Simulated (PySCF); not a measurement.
# C₃H₉BS: core binding energies at several levels of theory, part 3 of 4

PySCF 2.14.0. Atoms count from 0. The steps go on from the part before.

### 7 Core holes by ΔSCF: HF, X2C

Job settings and geometry (Å):

```
{"job": {"kind": "xps", "xc": "HF"}, "charge": 0, "multiplicity": 1}
C     -2.405947     0.099760    -0.055434
C     -1.251000     1.078114    -0.279616
B      0.137484     0.517034     0.191282
S      1.523699     0.554372    -0.912986
C      2.902363    -0.138559     0.047257
H     -3.375787     0.542795    -0.330721
H     -2.469803    -0.212584     0.998846
H     -2.281072    -0.813684    -0.658101
H     -1.428760     1.988290     0.326657
H     -1.227308     1.416016    -1.329122
H      0.291480     0.053937     1.301009
H      3.170926     0.530828     0.874855
H      2.639906    -1.128285     0.442371
H      3.762520    -0.236264    -0.627939
```

Method: delta-SCF UKS HF, pcX-2 on the ionised atom, pcseg-1 elsewhere, spin-free X2C.

The log of the run:

```text
ground state, core basis on atom 0 (C), 150 functions
  cycle   1  E = -541.99622024  |g| = 3.91e-01
  cycle   2  E = -542.05225396  |g| = 1.46e-01
  cycle   3  E = -542.05868768  |g| = 4.85e-02
  cycle   4  E = -542.05967179  |g| = 6.35e-03
  cycle   5  E = -542.05969749  |g| = 2.20e-03
  cycle   6  E = -542.05970107  |g| = 8.23e-04
  cycle   7  E = -542.05970156  |g| = 2.25e-04
  E(ground) = -542.05970156 Eh
hole in C 1s of atom 0
  cycle   1  E = -530.83490730  |g| = 1.49e+00
  cycle   2  E = -531.19700881  |g| = 7.50e-01
  cycle   3  E = -531.38102715  |g| = 1.00e-01
  cycle   4  E = -531.38540363  |g| = 2.12e-02
  cycle   5  E = -531.38603688  |g| = 1.34e-02
  cycle   6  E = -531.38643505  |g| = 6.38e-03
  cycle   7  E = -531.38653154  |g| = 2.13e-03
  cycle   8  E = -531.38654114  |g| = 6.63e-04
  cycle   9  E = -531.38654177  |g| = 2.32e-04
  E(ion) = -531.38654177 Eh   <S^2> = 0.7873   hole on atom = 1.000   binding energy = 290.431 eV
ground state, core basis on atom 1 (C), 150 functions
  cycle   1  E = -542.06042521  |g| = 2.40e-02
  cycle   2  E = -542.06047090  |g| = 3.22e-03
  cycle   3  E = -542.06047324  |g| = 1.26e-03
  cycle   4  E = -542.06047368  |g| = 1.97e-04
  E(ground) = -542.06047368 Eh
hole in C 1s of atom 1
  cycle   1  E = -530.84992734  |g| = 1.50e+00
  cycle   2  E = -531.20451894  |g| = 7.71e-01
  cycle   3  E = -531.40293232  |g| = 1.07e-01
  cycle   4  E = -531.40785562  |g| = 2.18e-02
  cycle   5  E = -531.40838414  |g| = 1.39e-02
  cycle   6  E = -531.40873559  |g| = 7.42e-03
  cycle   7  E = -531.40887323  |g| = 2.19e-03
  cycle   8  E = -531.40888365  |g| = 7.26e-04
  cycle   9  E = -531.40888468  |g| = 3.37e-04
  E(ion) = -531.40888468 Eh   <S^2> = 0.7842   hole on atom = 1.000   binding energy = 289.845 eV
ground state, core basis on atom 2 (B), 150 functions
  cycle   1  E = -542.05422488  |g| = 2.57e-02
  cycle   2  E = -542.05433239  |g| = 5.44e-03
  cycle   3  E = -542.05434118  |g| = 2.10e-03
  cycle   4  E = -542.05434263  |g| = 3.96e-04
  E(ground) = -542.05434263 Eh
hole in B 1s of atom 2
  cycle   1  E = -534.43966446  |g| = 1.16e+00
  cycle   2  E = -534.62194626  |g| = 6.97e-01
  cycle   3  E = -534.84016653  |g| = 1.79e-01
  cycle   4  E = -534.85771641  |g| = 2.93e-02
  cycle   5  E = -534.85888633  |g| = 1.75e-02
  cycle   6  E = -534.85988386  |g| = 1.46e-02
  cycle   7  E = -534.86100417  |g| = 1.52e-02
  cycle   8  E = -534.86124784  |g| = 1.58e-02
  cycle   9  E = -534.86083940  |g| = 1.49e-02
  cycle  10  E = -534.86129213  |g| = 1.37e-02
[... 30 cycles left out ...]
  cycle  41  E = -534.87054360  |g| = 3.18e-03
  cycle  42  E = -534.87053670  |g| = 4.35e-03
  cycle  43  E = -534.87052389  |g| = 5.81e-03
  cycle  44  E = -534.87052932  |g| = 6.31e-03
  cycle  45  E = -534.87054083  |g| = 7.96e-03
  cycle  46  E = -534.87052575  |g| = 7.95e-03
  cycle  47  E = -534.87053138  |g| = 6.39e-03
  cycle  48  E = -534.87052700  |g| = 1.15e-02
  cycle  49  E = -534.87052110  |g| = 6.74e-03
  cycle  50  E = -534.87053119  |g| = 6.62e-03
hole again with damping 0.5
  cycle   1  E = -534.43966446  |g| = 1.16e+00
  cycle   2  E = -534.62194626  |g| = 6.97e-01
  cycle   3  E = -534.85495719  |g| = 7.02e-02
  cycle   4  E = -534.85696168  |g| = 4.08e-02
  cycle   5  E = -534.85785252  |g| = 2.80e-02
  cycle   6  E = -534.85896400  |g| = 1.77e-02
  cycle   7  E = -534.85996480  |g| = 1.59e-02
  cycle   8  E = -534.86133732  |g| = 1.82e-02
  cycle   9  E = -534.86060825  |g| = 1.57e-02
  cycle  10  E = -534.86081183  |g| = 1.52e-02
[... 60 cycles left out ...]
  cycle  71  E = -534.85600065  |g| = 9.94e-02
  cycle  72  E = -534.85607244  |g| = 1.01e-01
  cycle  73  E = -534.85573932  |g| = 2.59e-02
  cycle  74  E = -534.85568156  |g| = 2.02e-02
  cycle  75  E = -534.85626243  |g| = 2.20e-02
  cycle  76  E = -534.85637979  |g| = 2.27e-02
  cycle  77  E = -534.85707285  |g| = 2.10e-02
  cycle  78  E = -534.85585935  |g| = 2.69e-02
  cycle  79  E = -534.85448341  |g| = 2.55e-02
  cycle  80  E = -534.84290179  |g| = 6.86e-02
hole again, all orbitals by overlap
  cycle   1  E = -534.43966446  |g| = 1.16e+00
  cycle   2  E = -534.62194626  |g| = 6.97e-01
  cycle   3  E = -534.85495719  |g| = 7.02e-02
  cycle   4  E = -534.85696168  |g| = 4.08e-02
  cycle   5  E = -534.85785252  |g| = 2.80e-02
  cycle   6  E = -534.85896400  |g| = 1.77e-02
  cycle   7  E = -534.85996480  |g| = 1.59e-02
  cycle   8  E = -534.86133732  |g| = 1.82e-02
  cycle   9  E = -534.86060825  |g| = 1.57e-02
  cycle  10  E = -534.86081183  |g| = 1.52e-02
[... 60 cycles left out ...]
  cycle  71  E = -534.85600065  |g| = 9.94e-02
  cycle  72  E = -534.85607244  |g| = 1.01e-01
  cycle  73  E = -534.85573932  |g| = 2.59e-02
  cycle  74  E = -534.85568156  |g| = 2.02e-02
  cycle  75  E = -534.85626243  |g| = 2.20e-02
  cycle  76  E = -534.85637979  |g| = 2.27e-02
  cycle  77  E = -534.85707285  |g| = 2.10e-02
  cycle  78  E = -534.85585935  |g| = 2.69e-02
  cycle  79  E = -534.85448341  |g| = 2.55e-02
  cycle  80  E = -534.84290179  |g| = 6.86e-02
  E(ion) = -534.84290179 Eh   <S^2> = 0.9267   hole on atom = 0.999   binding energy = 196.233 eV
ground state, core basis on atom 3 (S), 161 functions
  cycle   1  E = -542.19739011  |g| = 9.89e-02
  cycle   2  E = -542.19761091  |g| = 9.40e-03
  cycle   3  E = -542.19762379  |g| = 2.98e-03
  cycle   4  E = -542.19762601  |g| = 8.87e-04
  cycle   5  E = -542.19762647  |g| = 3.24e-04
  E(ground) = -542.19762647 Eh
hole in S 1s of atom 3
  cycle   1  E = -449.96407731  |g| = 5.05e+00
  cycle   2  E = -450.99997803  |g| = 1.14e+00
  cycle   3  E = -451.14056244  |g| = 1.30e-01
  cycle   4  E = -451.14563823  |g| = 2.64e-02
  cycle   5  E = -451.14595423  |g| = 5.49e-03
  cycle   6  E = -451.14598856  |g| = 2.50e-03
  cycle   7  E = -451.14599821  |g| = 1.23e-03
  cycle   8  E = -451.14600186  |g| = 5.76e-04
  cycle   9  E = -451.14600273  |g| = 2.72e-04
  E(ion) = -451.14600273 Eh   <S^2> = 0.7539   hole on atom = 1.000   binding energy = 2477.641 eV
hole in S 2p of atom 3
  cycle   1  E = -535.56869313  |g| = 1.49e+00
  cycle   2  E = -535.93207214  |g| = 5.46e-01
  cycle   3  E = -535.99263653  |g| = 3.52e-02
  cycle   4  E = -535.99356336  |g| = 1.55e-02
  cycle   5  E = -535.99378151  |g| = 7.24e-03
  cycle   6  E = -535.99388278  |g| = 3.86e-03
  cycle   7  E = -535.99392050  |g| = 1.81e-03
  cycle   8  E = -535.99393038  |g| = 6.86e-04
  cycle   9  E = -535.99393152  |g| = 2.78e-04
  E(ion) = -535.99393152 Eh   <S^2> = 0.7642   hole on atom = 1.001   binding energy = 168.811 eV
  2p3/2 = 168.401 eV   2p1/2 = 169.585 eV
ground state, core basis on atom 4 (C), 150 functions
  cycle   1  E = -542.06038976  |g| = 2.43e-02
  cycle   2  E = -542.06045724  |g| = 4.24e-03
  cycle   3  E = -542.06046329  |g| = 1.72e-03
  cycle   4  E = -542.06046447  |g| = 5.43e-04
  cycle   5  E = -542.06046468  |g| = 1.19e-04
  E(ground) = -542.06046468 Eh
hole in C 1s of atom 4
  cycle   1  E = -530.79529963  |g| = 1.49e+00
  cycle   2  E = -531.12313114  |g| = 8.24e-01
  cycle   3  E = -531.35196308  |g| = 1.16e-01
  cycle   4  E = -531.35832360  |g| = 2.49e-02
  cycle   5  E = -531.35908807  |g| = 1.59e-02
  cycle   6  E = -531.35964748  |g| = 8.84e-03
  cycle   7  E = -531.35988186  |g| = 3.64e-03
  cycle   8  E = -531.35992341  |g| = 1.44e-03
  cycle   9  E = -531.35992953  |g| = 7.23e-04
  cycle  10  E = -531.35993127  |g| = 3.84e-04
  E(ion) = -531.35993127 Eh   <S^2> = 0.8002   hole on atom = 1.000   binding energy = 291.176 eV
```

Run time: 38 s. Hardware: 1 thread of AMD EPYC 9R45, shared host; peak memory 0.63 GiB.

**What went wrong.** The run did not converge. Numbers from the part that failed are no properties of the molecule.

### 8 Core holes by ΔSCF: SCAN, X2C

Same as in step 7 but for these lines:

```diff
@@ -1,2 +1,2 @@
-{"job": {"kind": "xps", "xc": "HF"}, "charge": 0, "multiplicity": 1}
+{"job": {"kind": "xps", "basis": "pcX-1"}, "charge": 0, "multiplicity": 1}
 C     -2.405947     0.099760    -0.055434
```

Level: delta-SCF UKS SCAN, pcX-1 on the ionised atom, pcseg-1 elsewhere, spin-free X2C.

The log of the run:

```text
ground state, core basis on atom 0 (C), 129 functions
  cycle   1  E = -543.65385758  |g| = 4.62e-01
  cycle   2  E = -543.61511029  |g| = 5.97e-01
  cycle   3  E = -543.71459065  |g| = 6.45e-02
  cycle   4  E = -543.71550476  |g| = 3.32e-02
  cycle   5  E = -543.71584409  |g| = 1.04e-02
  cycle   6  E = -543.71587605  |g| = 3.27e-03
  cycle   7  E = -543.71587924  |g| = 6.52e-04
  cycle   8  E = -543.71587835  |g| = 2.76e-04
  E(ground) = -543.73673186 Eh
hole in C 1s of atom 0
  cycle   1  E = -532.48427044  |g| = 1.50e+00
  cycle   2  E = -531.83655639  |g| = 1.76e+00
  cycle   3  E = -532.97329396  |g| = 3.67e-01
  cycle   4  E = -532.97854036  |g| = 3.02e-01
  cycle   5  E = -533.03865127  |g| = 6.54e-02
  cycle   6  E = -533.04139955  |g| = 1.77e-02
  cycle   7  E = -533.04159627  |g| = 4.17e-03
  cycle   8  E = -533.04160857  |g| = 2.39e-03
  cycle   9  E = -533.04161152  |g| = 1.18e-03
  cycle  10  E = -533.04161261  |g| = 4.11e-04
  E(ion) = -533.06171666 Eh   <S^2> = 0.7675   hole on atom = 1.000   binding energy = 290.482 eV
ground state, core basis on atom 1 (C), 129 functions
  cycle   1  E = -543.71520906  |g| = 4.50e-02
  cycle   2  E = -543.71490121  |g| = 5.51e-02
  cycle   3  E = -543.71566172  |g| = 2.72e-03
  cycle   4  E = -543.71566273  |g| = 2.08e-03
  cycle   5  E = -543.71566459  |g| = 6.00e-04
  cycle   6  E = -543.71566404  |g| = 1.08e-04
  E(ground) = -543.73702924 Eh
hole in C 1s of atom 1
  cycle   1  E = -532.49386465  |g| = 1.51e+00
  cycle   2  E = -531.75303542  |g| = 1.82e+00
  cycle   3  E = -532.95888370  |g| = 4.25e-01
  cycle   4  E = -532.97041185  |g| = 3.60e-01
  cycle   5  E = -533.05761902  |g| = 5.94e-02
  cycle   6  E = -533.05956345  |g| = 2.07e-02
  cycle   7  E = -533.05979124  |g| = 6.68e-03
  cycle   8  E = -533.05981814  |g| = 2.37e-03
  cycle   9  E = -533.05982056  |g| = 9.44e-04
  cycle  10  E = -533.05982116  |g| = 3.92e-04
  E(ion) = -533.07993264 Eh   <S^2> = 0.7668   hole on atom = 1.000   binding energy = 289.994 eV
ground state, core basis on atom 2 (B), 129 functions
  cycle   1  E = -543.71332610  |g| = 3.61e-02
  cycle   2  E = -543.71289838  |g| = 4.83e-02
  cycle   3  E = -543.71356610  |g| = 9.13e-03
  cycle   4  E = -543.71358559  |g| = 4.80e-03
  cycle   5  E = -543.71359493  |g| = 3.09e-04
  E(ground) = -543.73583923 Eh
hole in B 1s of atom 2
  cycle   1  E = -536.10467052  |g| = 1.17e+00
  cycle   2  E = -534.59091880  |g| = 1.89e+00
  cycle   3  E = -536.32607966  |g| = 5.30e-01
  cycle   4  E = -536.41692848  |g| = 4.00e-01
  cycle   5  E = -536.52657118  |g| = 7.75e-02
  cycle   6  E = -536.52966742  |g| = 3.87e-02
  cycle   7  E = -536.53066094  |g| = 1.35e-02
  cycle   8  E = -536.53086592  |g| = 9.31e-03
  cycle   9  E = -536.53097060  |g| = 6.16e-03
  cycle  10  E = -536.53103194  |g| = 3.93e-03
  cycle  11  E = -536.53105392  |g| = 1.15e-03
  cycle  12  E = -536.53105590  |g| = 3.36e-04
  E(ion) = -536.55502776 Eh   <S^2> = 0.8735   hole on atom = 1.000   binding energy = 195.400 eV
ground state, core basis on atom 3 (S), 141 functions
  cycle   1  E = -543.86161788  |g| = 2.61e-01
  cycle   2  E = -543.86153597  |g| = 3.51e-02
  cycle   3  E = -543.86095264  |g| = 5.44e-02
  cycle   4  E = -543.86188897  |g| = 4.88e-03
  cycle   5  E = -543.86189236  |g| = 3.00e-03
  cycle   6  E = -543.86189515  |g| = 3.15e-04
  E(ground) = -543.86756254 Eh
hole in S 1s of atom 3
  cycle   1  E = -451.62649578  |g| = 5.08e+00
  cycle   2  E = -451.95542945  |g| = 2.15e+00
  cycle   3  E = -452.31370127  |g| = 9.95e-01
  cycle   4  E = -452.78699019  |g| = 3.22e-01
  cycle   5  E = -452.83770268  |g| = 9.45e-02
  cycle   6  E = -452.84271242  |g| = 2.34e-02
  cycle   7  E = -452.84297197  |g| = 5.90e-03
  cycle   8  E = -452.84298128  |g| = 4.40e-03
  cycle   9  E = -452.84299300  |g| = 5.60e-04
  cycle  10  E = -452.84299214  |g| = 1.53e-04
  E(ion) = -452.84110953 Eh   <S^2> = 0.7514   hole on atom = 1.000   binding energy = 2476.956 eV
hole in S 2p of atom 3
  cycle   1  E = -537.17605221  |g| = 1.51e+00
  cycle   2  E = -537.10529242  |g| = 1.25e+00
  cycle   3  E = -537.57170101  |g| = 2.86e-01
  cycle   4  E = -537.61141615  |g| = 1.06e-01
  cycle   5  E = -537.61680982  |g| = 3.77e-02
  cycle   6  E = -537.61756661  |g| = 8.38e-03
  cycle   7  E = -537.61759925  |g| = 4.32e-03
  cycle   8  E = -537.61761070  |g| = 1.21e-03
  cycle   9  E = -537.61761170  |g| = 5.51e-04
  cycle  10  E = -537.61761315  |g| = 2.00e-04
  E(ion) = -537.62976038 Eh   <S^2> = 0.7546   hole on atom = 1.001   binding energy = 169.739 eV
  2p3/2 = 169.175 eV   2p1/2 = 170.406 eV
ground state, core basis on atom 4 (C), 129 functions
  cycle   1  E = -543.71479985  |g| = 5.35e-02
  cycle   2  E = -543.71365461  |g| = 8.10e-02
  cycle   3  E = -543.71548319  |g| = 7.02e-03
  cycle   4  E = -543.71549710  |g| = 4.10e-03
  cycle   5  E = -543.71550218  |g| = 1.39e-03
  cycle   6  E = -543.71550362  |g| = 9.79e-05
  E(ground) = -543.73627489 Eh
hole in C 1s of atom 4
  cycle   1  E = -532.44026307  |g| = 1.50e+00
  cycle   2  E = -531.20716473  |g| = 2.03e+00
  cycle   3  E = -532.82497011  |g| = 5.50e-01
  cycle   4  E = -532.93297407  |g| = 3.43e-01
  cycle   5  E = -533.00694011  |g| = 6.78e-02
  cycle   6  E = -533.00918061  |g| = 1.50e-02
  cycle   7  E = -533.00931936  |g| = 4.74e-03
  cycle   8  E = -533.00933669  |g| = 2.13e-03
  cycle   9  E = -533.00934015  |g| = 1.02e-03
  cycle  10  E = -533.00934065  |g| = 4.37e-04
  E(ion) = -533.03092353 Eh   <S^2> = 0.7728   hole on atom = 1.000   binding energy = 291.307 eV
```

Run time: 17 s. Hardware: 1 thread of AMD EPYC 9R45, shared host; peak memory 0.54 GiB.

Binding energies by hole, beside the orbital energy of the ground state; the difference holds orbital relaxation and, for a density functional, its self-interaction error:

| hole | stands for | environment | ΔSCF (eV; 2p as the shell's mean) | −ε (eV) | ⟨S²⟩ |
| --- | --- | --- | --- | --- | --- |
| C1s on C0 | C0 | methyl carbon | 290.48 | 273.3 | 0.767 |
| C1s on C1 | C1 | sp3 CH2 bonded to B | 289.99 | 273.0 | 0.767 |
| B1s on B2 | B2 | boron bonded to C, S, H | 195.40 (doubtful) | 180.1 | 0.874 |
| S1s on S3 | S3 | sulfur bonded to C, B | 2476.96 | 2414.9 | 0.751 |
| S2p on S3 | S3 | sulfur bonded to C, B | 169.59 | 158.1 | 0.755 |
| C1s on C4 | C4 | methyl carbon bonded to S | 291.31 | 274.4 | 0.773 |

Doubtful: the ion did not converge, its hole moved, or its ⟨S²⟩ is well above 0.75.

With the spin-orbit splitting: S3 2p3/2 169.17, 2p1/2 170.41 eV. The table gives each 2p level as the mean over the whole 2p shell (two parts 2p3/2, one part 2p1/2), which differs a little from the single hole in the log.

(Part 3 of 4 ends here.)
